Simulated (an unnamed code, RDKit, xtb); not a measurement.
# CH7F2PSi2: ranking a sample of isomers

Which of a sample of isomers of CH7F2PSi2 is the most stable in the gas at 298.15 K, and what are its properties? The sample is small against all isomers, and the most stable one of this formula need not be in it.

Plan: many cheap relaxations first (GFN2-xTB), then density-functional screening, relaxation at PBE0-D3(BJ)/def2-SVP, vibrations (at GFN2-xTB) and a final energy. The numbers are computed, not measured.

**1. Candidates**

Isomers were taken from a list of plausible structures; this is a sample, not all of them. That gives 4 candidates.

```csv
label,SMILES,spin
c304,FC(F)([SiH3])[SiH2]P,singlet
c421,F[C@@H]([SiH3])[Si@@H](F)P,singlet
c831,F[SiH](F)C[SiH2]P,singlet
c875,FC(F)[SiH2][P@H][SiH3],singlet
```

Candidates are built by distance geometry, with a force field where one applies, in up to four conformers (letters a to d).

**2. Search with GFN2-xTB**

All 16 starts are relaxed the same way. One of them, c304c (taken from a list of plausible isomers, embedded by distance geometry and MMFF94), in full:

start.xyz reads:

```xyz
13
c304c
C     -0.639891     0.668221    -0.337727
F     -1.119496     1.943087    -0.322308
F     -0.156115     0.485616    -1.620961
P      0.107895     1.115314     2.886240
Si    -2.078152    -0.513726    -0.134836
Si     0.592547     0.329230     0.867660
H     -3.146224    -0.265684    -1.168451
H     -1.652405    -1.923880    -0.249743
H     -2.753978    -0.315656     1.232612
H      1.934870     0.981610     0.532811
H      0.954580    -1.127642     1.000936
H      1.440453     1.033265     3.488850
H      0.243266     2.491846     2.572521
```

Launch:

```console
xtb start.xyz --gfn 2 --opt
```

The program printed (excerpt; [...] marks lines left out):

```text
* xtb version 6.7.1
[...]
          :  # basis functions                  49          :
[...]
          :  # electrons                        38          :
[...]
          :  Hamiltonian                  GFN2-xTB          :
[...]
          :  net charge                          0          :
          :  unpaired electrons                  0          :
[...]
   *** convergence criteria satisfied after 14 iterations ***
[...]
   *** GEOMETRY OPTIMIZATION CONVERGED AFTER 17 ITERATIONS ***
[...]
   *** convergence criteria satisfied after 3 iterations ***
[...]
         ::                     SUMMARY                     ::
         :::::::::::::::::::::::::::::::::::::::::::::::::::::
         :: total energy             -21.135863689096 Eh    ::
         :: gradient norm              0.000876793548 Eh/a0 ::
         :: HOMO-LUMO gap              4.343333697690 eV    ::
         ::.................................................::
         :: SCC energy               -21.242903628823 Eh    ::
         :: -> isotropic ES            0.054620578353 Eh    ::
         :: -> anisotropic ES         -0.000719744572 Eh    ::
         :: -> anisotropic XC         -0.007469732302 Eh    ::
         :: -> dispersion             -0.010268241094 Eh    ::
         :: repulsion energy           0.107039939727 Eh    ::
         :: add. restraining           0.000000000000 Eh    ::
         :: total charge               0.000000000000 e     ::
         :::::::::::::::::::::::::::::::::::::::::::::::::::::
[...]
        19        2.0000           -0.3895530             -10.6003 (HOMO)
        20                         -0.2299384              -6.2569 (LUMO)
[...]
     #   Z          covCN         q      C6AA      α(0)
     1   6          3.300     0.082    24.511     7.927
     2   9          0.804    -0.271    11.994     4.091
     3   9          0.803    -0.272    12.007     4.093
     4  15          2.883    -0.225   170.729    23.479
     5  14          3.656     0.459    98.491    19.024
     6  14          3.664     0.462    98.359    19.008
     7   1          0.920    -0.056     4.249     3.224
     8   1          0.919    -0.077     4.811     3.431
     9   1          0.919    -0.072     4.662     3.377
    10   1          0.918    -0.036     3.766     3.035
    11   1          0.918    -0.071     4.636     3.367
    12   1          0.977     0.032     2.556     2.498
    13   1          0.977     0.045     2.374     2.407
[...]
     #   Z sym  total        # sym  WBO       # sym  WBO       # sym  WBO
 ---------------------------------------------------------------------------
     1   6      3.689 --     3      0.944     2      0.940     5      0.818
                             6      0.812
     2   9      1.022 --     1      0.940
     3   9      1.018 --     1      0.944
     4  15      3.111 --     6      1.004    12      0.977    13      0.968
     5  14      3.561 --     7      0.901     8      0.899     9      0.894
                             1      0.818
     6  14      3.640 --     4      1.004    11      0.876    10      0.874
                             1      0.812
     7   1      0.996 --     5      0.901
     8   1      0.994 --     5      0.899
     9   1      0.995 --     5      0.894
    10   1      0.998 --     6      0.874
[...]
molecular dipole:
                 x           y           z       tot (Debye)
 q only:        0.007      -0.884       0.738
   full:        0.182      -0.488       0.660       2.136
molecular quadrupole (traceless):
[...]
          | TOTAL ENERGY              -21.135863689096 Eh   |
          | GRADIENT NORM               0.000876793548 Eh/α |
          | HOMO-LUMO GAP               4.343333697690 eV   |
           -------------------------------------------------
[...]
```

**3. What the search left**

16 of the 16 relaxations converged. 16 distinct structures remain:

```csv
label,start,SMILES after,spin,energy (kcal/mol)
c831b,drawn,F[SiH](F)C[SiH2]P,singlet,0.0
c831c,drawn,F[SiH](F)C[SiH2]P,singlet,0.7
c831a,drawn,F[SiH](F)C[SiH2]P,singlet,1.0
c831d,drawn,F[SiH](F)C[SiH2]P,singlet,1.5
c421c,drawn,F[C@@H]([SiH3])[Si@@H](F)P,singlet,47.5
c421d,drawn,F[C@@H]([SiH3])[Si@@H](F)P,singlet,48.7
c421b,drawn,F[C@@H]([SiH3])[Si@@H](F)P,singlet,49.0
c421a,drawn,F[C@@H]([SiH3])[Si@@H](F)P,singlet,49.7
c875b,drawn,FC(F)[SiH2][P@H][SiH3],singlet,76.3
c875a,drawn,FC(F)[SiH2][P@H][SiH3],singlet,76.9
c875d,drawn,FC(F)[SiH2][P@H][SiH3],singlet,77.4
c875c,drawn,FC(F)[SiH2][P@H][SiH3],singlet,78.1
c304c,drawn,FC(F)([SiH3])[SiH2]P,singlet,85.8
c304b,drawn,FC(F)([SiH3])[SiH2]P,singlet,86.8
c304a,drawn,FC(F)([SiH3])[SiH2]P,singlet,87.1
c304d,drawn,FC(F)([SiH3])[SiH2]P,singlet,87.2
```

**4. Second filter: single points**

A choice of the minima (the low ones first, few conformers of a pattern, up to a cap) and the lowest that fell apart get a single point at r2SCAN-D4/def2-SVP on the tight-binding geometry, and one at HF/STO-3G for comparison. The lowest singlets are also tried as triplets at the same geometry (label ending in t). Within 30 kcal/mol but not screened, among others: c831a, c831d. The first, c831b:

input.yaml reads:

```yaml
basis:
  gaussian: {orbitals: def2-SVP}
crystal:
  periodic: [false, false, false]
  atoms:
    - symbol: C
      position_ang: [-1.371287, 0.564928, 0.663557]
    - symbol: F
      position_ang: [-1.310289, -0.470811, -1.984409]
    - symbol: F
      position_ang: [-0.566610, 1.877556, -1.727006]
    - symbol: P
      position_ang: [0.418920, -0.389262, 3.280930]
    - symbol: Si
      position_ang: [-1.664109, 0.857625, -1.168056]
    - symbol: Si
      position_ang: [0.397773, -0.044106, 1.061199]
    - symbol: H
      position_ang: [-2.956038, 1.317903, -1.618316]
    - symbol: H
      position_ang: [-1.569004, 1.482179, 1.218571]
    - symbol: H
      position_ang: [-2.083481, -0.171675, 1.036350]
    - symbol: H
      position_ang: [0.666364, -1.337222, 0.424323]
    - symbol: H
      position_ang: [1.386922, 0.944139, 0.611720]
    - symbol: H
      position_ang: [1.774334, -0.648588, 3.341819]
    - symbol: H
      position_ang: [0.595696, 0.939957, 3.620986]
magnetization: {spin_polarized: false, initial_magnetization: 0}
hamiltonian: {xc: r2scan, dispersion: d4}
scf: {lower_state_search: "off"}
```

Launch:

```console
dft run input.yaml --threads 4 --pin off --max-ram 7830MiB --events-out events.jsonl --progress --plain --runs-dir runs
```

The program printed (excerpt; [...] marks lines left out):

```text
Warning: RAYON_NUM_THREADS=4 ignored (pool sized by the plan → 4); use --threads N
Functional definition: r2SCAN
  name "r2SCAN"
[...]
1459 factors; their error is unknown
[...]
mean field -31614.52666583 eV, -1161.8124258734 hartree, gradient 8.1e-6 eV, S^2 0.000000; 0 other end points of the search recorded, 0 dependent functions left out
reference -31614.52667724 eV, -1161.8124262928 hartree; 37, 37 occupied and 94, 94 virtual orbitals, 1459 factors
Total energy: -31614.61258304 eV, -1161.8155832725 hartree
Checks for a lower state left out: stability, starts, cluster_reference, orbital_swaps, neighbouring_geometries, increment
```

Wall time 1.8 s (4 threads of Arm Neoverse V1, shared host); peak memory 0.17 GiB.

Relative energies in kcal/mol, each column from its lowest structure that stays in one piece:

```csv
label,SMILES,spin,GFN2-xTB,HF/STO-3G,r2SCAN-D4/def2-SVP
c831b,F[SiH](F)C[SiH2]P,singlet,0.0,0.0,0.0
c831c,F[SiH](F)C[SiH2]P,singlet,0.7,0.0,0.1
c421c,F[C@@H]([SiH3])[Si@@H](F)P,singlet,47.5,31.6,63.9
c421d,F[C@@H]([SiH3])[Si@@H](F)P,singlet,48.7,30.6,63.9
c831bt,F[SiH](F)C[SiH2]P,triplet,–,–,134.3
c421ct,F[C@@H]([SiH3])[Si@@H](F)P,triplet,–,–,191.2
```

Measured from c831b, GFN2-xTB misplaces c421c by 16 kcal/mol against r2SCAN-D4/def2-SVP, so minima dropped on its energies alone could hide the lowest isomer.

**5. Refinement at PBE0-D3(BJ)/def2-SVP**

3 candidates are relaxed at PBE0-D3(BJ)/def2-SVP (chosen among the lowest in one piece, one conformer a pattern, with other spins of them). The first, c831b:

input.yaml reads:

```yaml
crystal:
  periodic: [false, false, false]
  atoms:
    - {symbol: C, position_ang: [-1.371287, 0.564928, 0.663557]}
    - {symbol: F, position_ang: [-1.310289, -0.470811, -1.984409]}
    - {symbol: F, position_ang: [-0.566610, 1.877556, -1.727006]}
    - {symbol: P, position_ang: [0.418920, -0.389262, 3.280930]}
    - {symbol: Si, position_ang: [-1.664109, 0.857625, -1.168056]}
    - {symbol: Si, position_ang: [0.397773, -0.044106, 1.061199]}
    - {symbol: H, position_ang: [-2.956038, 1.317903, -1.618316]}
    - {symbol: H, position_ang: [-1.569004, 1.482179, 1.218571]}
    - {symbol: H, position_ang: [-2.083481, -0.171675, 1.036350]}
    - {symbol: H, position_ang: [0.666364, -1.337222, 0.424323]}
    - {symbol: H, position_ang: [1.386922, 0.944139, 0.611720]}
    - {symbol: H, position_ang: [1.774334, -0.648588, 3.341819]}
    - {symbol: H, position_ang: [0.595696, 0.939957, 3.620986]}
basis:
  gaussian: {orbitals: def2-SVP}
hamiltonian: {xc: pbe0, dispersion: d3bj}
scf: {lower_state_search: off}
relax: {f_tol: 0.006}
```

Launch:

```console
dft run input.yaml --threads 4 --pin off --max-ram 7830MiB --events-out events.jsonl --progress --plain --runs-dir runs
```

The program printed (excerpt; [...] marks lines left out):

```text
Warning: RAYON_NUM_THREADS=4 ignored (pool sized by the plan → 4); use --threads N
[...]
Functional definition: PBE0
  name "PBE0"
[...]
1335 factors; integrals over basis functions are off by at most 4.7e-4 eV
[...]
mean field -31602.86111279 eV, -1161.3837247064 hartree, gradient 3.9e-6 eV, S^2 0.000000; 0 other end points of the search recorded, 0 dependent functions left out
[...]
reference -31602.86114244 eV, -1161.3837257959 hartree; 37, 37 occupied and 94, 94 virtual orbitals, 1335 factors
relax step   1: F+E_penalty+E_count = -31603.16955348 eV  Δ(F+E_penalty+E_count) = +0.000e0 eV  max|allowed force component| = 1.084e0 eV/Å  Δτ_max = 0.0000 Å  (15 SCF iters, accepted)
[...]
relax step   9: F+E_penalty+E_count = -31603.32798353 eV  Δ(F+E_penalty+E_count) = -1.041e-4 eV  max|allowed force component| = 2.574e-2 eV/Å  Δτ_max = 0.0121 Å  (13 SCF iters, accepted)
[...]
Atom 4 at    -1.595607     0.911207    -1.158581 Å, force     0.003777    -0.001027     0.002819 eV/Å
Atom 5 at     0.303491    -0.194210     1.085857 Å, force    -0.001554    -0.001667    -0.001633 eV/Å
Atom 6 at    -2.994573     0.983873    -1.638241 Å, force    -0.002099    -0.001045    -0.000332 eV/Å
Atom 7 at    -1.513307     1.499846     1.194245 Å, force    -0.000697    -0.001387    -0.001569 eV/Å
Atom 8 at    -2.164395    -0.137469     0.979306 Å, force    -0.000192     0.000121    -0.000343 eV/Å
Atom 9 at     0.382260    -1.593503     0.574330 Å, force     0.000242    -0.000191     0.001084 eV/Å
Atom 10 at     1.393537     0.614223     0.461015 Å, force    -0.000239     0.000935    -0.000994 eV/Å
Atom 11 at     1.830092    -0.637879     3.345762 Å, force    -0.001483    -0.000132    -0.001207 eV/Å
Atom 12 at     0.715026     1.118718     3.469112 Å, force    -0.000593    -0.001975     0.002135 eV/Å
Dipole moment:    -0.186240     0.037661     0.272469 e Å
Checks for a lower state left out: stability, starts, cluster_reference, orbital_swaps, neighbouring_geometries, increment
```

Run time: 62 s. Hardware: 4 threads of Arm Neoverse V1, shared host; peak memory 0.31 GiB.

Energy change by step (eV): 0.0000, -0.1296, -0.1471, -0.1569, -0.1578, -0.1581, -0.1582, -0.1583, -0.1584, -0.1584, -0.1585, -0.1585, -0.1586, -0.1586, -0.1587, -0.1588, -0.1590, -0.1587, -0.1596, -0.1590, -0.1603, -0.1608, -0.1617, -0.1619, -0.1626, -0.1632, -0.1639, -0.1644, -0.1645, -0.1646.

After the run. Bond lengths: C1–Si5 1.846 Å, F2–Si5 1.619 Å, F3–Si5 1.616 Å, C1–Si6 1.892 Å, P4–Si6 2.266 Å, Si5–H7 1.481 Å, C1–H8 1.104 Å, C1–H9 1.104 Å, Si6–H10 1.492 Å, Si6–H11 1.494 Å, P4–H12 1.429 Å, P4–H13 1.430 Å. Some angles: C1–Si5–F2 109.1°, C1–Si5–F3 109.2°, F2–Si5–F3 106.4°, Si5–C1–Si6 114.3°, C1–Si6–P4 107.8°, C1–Si5–H7 116.0°, F2–Si5–H7 107.8°, F3–Si5–H7 108.0°, Si5–C1–H8 108.0°, Si5–C1–H9 109.6°.

**6. Ranking at PBE0-D3(BJ)/def2-SVP**

```csv
label,spin,r2SCAN-D4/def2-SVP (kcal/mol),"PBE0-D3(BJ)/def2-SVP, relaxed (kcal/mol)",time,note
c831b,singlet,0.0,0.0,62 s,
c421c,singlet,63.9,62.6,30 s,
c831bt,triplet,134.3,69.3,6.8 min,fell apart ([F][SiH]([F])[CH2][SiH2].[PH2] ‡)
```

‡ marks the bonded skeleton alone, with all bonds drawn single: no Lewis structure was assigned that passes a check against the bond lengths.

c831b: Bond lengths: C1–Si5 1.846 Å, F2–Si5 1.619 Å, F3–Si5 1.616 Å, C1–Si6 1.892 Å, P4–Si6 2.266 Å, Si5–H7 1.481 Å, C1–H8 1.104 Å, C1–H9 1.104 Å, Si6–H10 1.492 Å, Si6–H11 1.494 Å, P4–H12 1.429 Å, P4–H13 1.430 Å. Some angles: C1–Si5–F2 109.1°, C1–Si5–F3 109.2°, F2–Si5–F3 106.4°, Si5–C1–Si6 114.3°, C1–Si6–P4 107.8°, C1–Si5–H7 116.0°, F2–Si5–H7 107.8°, F3–Si5–H7 108.0°, Si5–C1–H8 108.0°, Si5–C1–H9 109.6°.

c421c: Bond lengths: C1–F2 1.403 Å, C1–Si5 1.904 Å, C1–Si6 1.894 Å, F3–Si6 1.630 Å, P4–Si6 2.250 Å, C1–H7 1.107 Å, Si5–H8 1.492 Å, Si5–H9 1.492 Å, Si5–H10 1.492 Å, Si6–H11 1.490 Å, P4–H12 1.430 Å, P4–H13 1.428 Å. Some angles: F2–C1–Si5 108.7°, F2–C1–Si6 106.3°, Si5–C1–Si6 116.1°, C1–Si6–F3 106.9°, C1–Si6–P4 108.0°, F3–Si6–P4 109.6°, F2–C1–H7 108.3°, Si5–C1–H7 108.5°, Si6–C1–H7 108.6°, C1–Si5–H8 109.3°.

c831bt: Bond lengths: C1–Si5 1.846 Å, F2–Si5 1.619 Å, F3–Si5 1.617 Å, C1–Si6 1.893 Å, Si5–H7 1.482 Å, C1–H8 1.103 Å, C1–H9 1.104 Å, Si6–H10 1.497 Å, Si6–H11 1.496 Å, P4–H12 1.428 Å, P4–H13 1.432 Å. Some angles: C1–Si5–F2 109.2°, C1–Si5–F3 109.6°, F2–Si5–F3 106.3°, Si5–C1–Si6 114.1°, C1–Si5–H7 115.9°, F2–Si5–H7 107.7°, F3–Si5–H7 107.7°, Si5–C1–H8 109.3°, Si5–C1–H9 107.6°, Si6–C1–H8 108.6°.

**7. Are they minima? Harmonic frequencies**

The lowest few in one piece go on as finalists (c831bt drops out). In this search the thermal terms come from GFN2-xTB at its own nearest minimum. The first, c831b:

start.xyz reads:

```xyz
13
c831b
C     -1.375379     0.555302     0.639721
F     -0.836675    -0.228822    -2.021239
F     -0.871827     2.311557    -1.515444
P      0.446546    -0.280221     3.345824
Si    -1.595607     0.911207    -1.158581
Si     0.303491    -0.194210     1.085857
H     -2.994573     0.983873    -1.638241
H     -1.513307     1.499846     1.194245
H     -2.164395    -0.137469     0.979306
H      0.382260    -1.593503     0.574330
H      1.393537     0.614223     0.461015
H      1.830092    -0.637879     3.345762
H      0.715026     1.118718     3.469112
```

Launch:

```console
xtb start.xyz --gfn 2 --ohess tight
```

The program printed (excerpt; [...] marks lines left out):

```text
* xtb version 6.7.1
[...]
          :  # basis functions                  49          :
[...]
          :  # electrons                        38          :
[...]
          :  Hamiltonian                  GFN2-xTB          :
[...]
          :  net charge                          0          :
          :  unpaired electrons                  0          :
[...]
   *** convergence criteria satisfied after 14 iterations ***
[...]
   *** GEOMETRY OPTIMIZATION CONVERGED AFTER 26 ITERATIONS ***
[...]
   *** convergence criteria satisfied after 3 iterations ***
[...]
         ::                     SUMMARY                     ::
         :::::::::::::::::::::::::::::::::::::::::::::::::::::
         :: total energy             -21.272658913367 Eh    ::
         :: gradient norm              0.000287597184 Eh/a0 ::
         :: HOMO-LUMO gap              4.613673219805 eV    ::
         ::.................................................::
         :: SCC energy               -21.412249494721 Eh    ::
         :: -> isotropic ES            0.054757245669 Eh    ::
         :: -> anisotropic ES         -0.000371044243 Eh    ::
         :: -> anisotropic XC         -0.000062560119 Eh    ::
         :: -> dispersion             -0.009559387564 Eh    ::
         :: repulsion energy           0.139590581354 Eh    ::
         :: add. restraining           0.000000000000 Eh    ::
         :: total charge               0.000000000000 e     ::
         :::::::::::::::::::::::::::::::::::::::::::::::::::::
[...]
        19        2.0000           -0.3821858             -10.3998 (HOMO)
        20                         -0.2126365              -5.7861 (LUMO)
[...]
molecular dipole:
                 x           y           z       tot (Debye)
 q only:       -0.330       0.243       0.005
   full:       -0.361       0.414       0.249       1.533
molecular quadrupole (traceless):
[...]
          | TOTAL ENERGY              -21.272658913368 Eh   |
          | TOTAL ENTHALPY            -21.186810253469 Eh   |
          | TOTAL FREE ENERGY         -21.234361909319 Eh   |
          | GRADIENT NORM               0.000287611969 Eh/α |
[...]
```

**8. Thermal terms of the finalists**

As xtb prints them, at 298.15 K, with its own treatment of low modes:

```csv
label,SMILES,spin,lowest mode (cm⁻¹),zero-point (kcal/mol),G − E (kcal/mol)
c831b,F[SiH](F)C[SiH2]P,singlet,29,46.8,24.0
c421c,F[C@@H]([SiH3])[Si@@H](F)P,singlet,26,44.7,21.8
```

**9. Last filter: a higher level**

Each finalist gets a single point at CCSD(T)/def2-SVP + MP2/def2-TZVPP - MP2/def2-SVP.

c831b, CCSD(T)/def2-SVP:

input.yaml reads:

```yaml
crystal:
  periodic: [false, false, false]
  atoms:
    - symbol: C
      position_ang: [-1.375379, 0.555302, 0.639721]
    - symbol: F
      position_ang: [-0.836675, -0.228822, -2.021239]
    - symbol: F
      position_ang: [-0.871827, 2.311557, -1.515444]
    - symbol: P
      position_ang: [0.446546, -0.280221, 3.345824]
    - symbol: Si
      position_ang: [-1.595607, 0.911207, -1.158581]
    - symbol: Si
      position_ang: [0.303491, -0.194210, 1.085857]
    - symbol: H
      position_ang: [-2.994573, 0.983873, -1.638241]
    - symbol: H
      position_ang: [-1.513307, 1.499846, 1.194245]
    - symbol: H
      position_ang: [-2.164395, -0.137469, 0.979306]
    - symbol: H
      position_ang: [0.382260, -1.593503, 0.574330]
    - symbol: H
      position_ang: [1.393537, 0.614223, 0.461015]
    - symbol: H
      position_ang: [1.830092, -0.637879, 3.345762]
    - symbol: H
      position_ang: [0.715026, 1.118718, 3.469112]
basis:
  gaussian:
    orbitals: def2-SVP
correlation:
  method: ccsd_t
  frozen_orbitals: {H: 0, Si: 5, F: 1, C: 1, P: 5}
```

Launch:

```console
dft run input.yaml --threads 4 --pin off --max-ram 7830MiB --events-out events.jsonl --progress --plain --runs-dir runs
```

The program printed (excerpt; [...] marks lines left out):

```text
Warning: RAYON_NUM_THREADS=4 ignored (pool sized by the plan → 4); use --threads N
Functional definition: HF
  name "HF"
[...]
1253 factors; integrals over basis functions are off by at most 1.2e-3 eV
[...]
mean field -31540.47397397 eV, -1159.0910396422 hartree, gradient 2.1e-6 eV, S^2 0.000000; 0 other end points of the search recorded, 0 dependent functions left out
18 core orbitals not correlated: weight in the atoms' cores, before any rotation towards them, 1.000 or more for the frozen orbitals, at most 0.000 for the correlated occupied ones
reference -31540.47397397 eV, -1159.0910396422 hartree; 19, 19 occupied and 94, 94 virtual orbitals, 1253 factors
second order -22.50433982 eV of doubles, -0.00000000 eV of singles
cycle   1  -23.52625613 eV  change    -1.0e0 eV  update   1.1e-1
[...]
cycle   9  -24.26475712 eV  change   -2.0e-5 eV  update   1.7e-5
perturbative correction -0.55449704 eV, -0.0203773905 hartree
Total energy: -31565.29322813 eV, -1160.0031304096 hartree
```

Run time: 13 s. Hardware: 4 threads of Arm Neoverse V1, shared host; peak memory 0.8 GiB.

(Continued in part 2 of 2.)
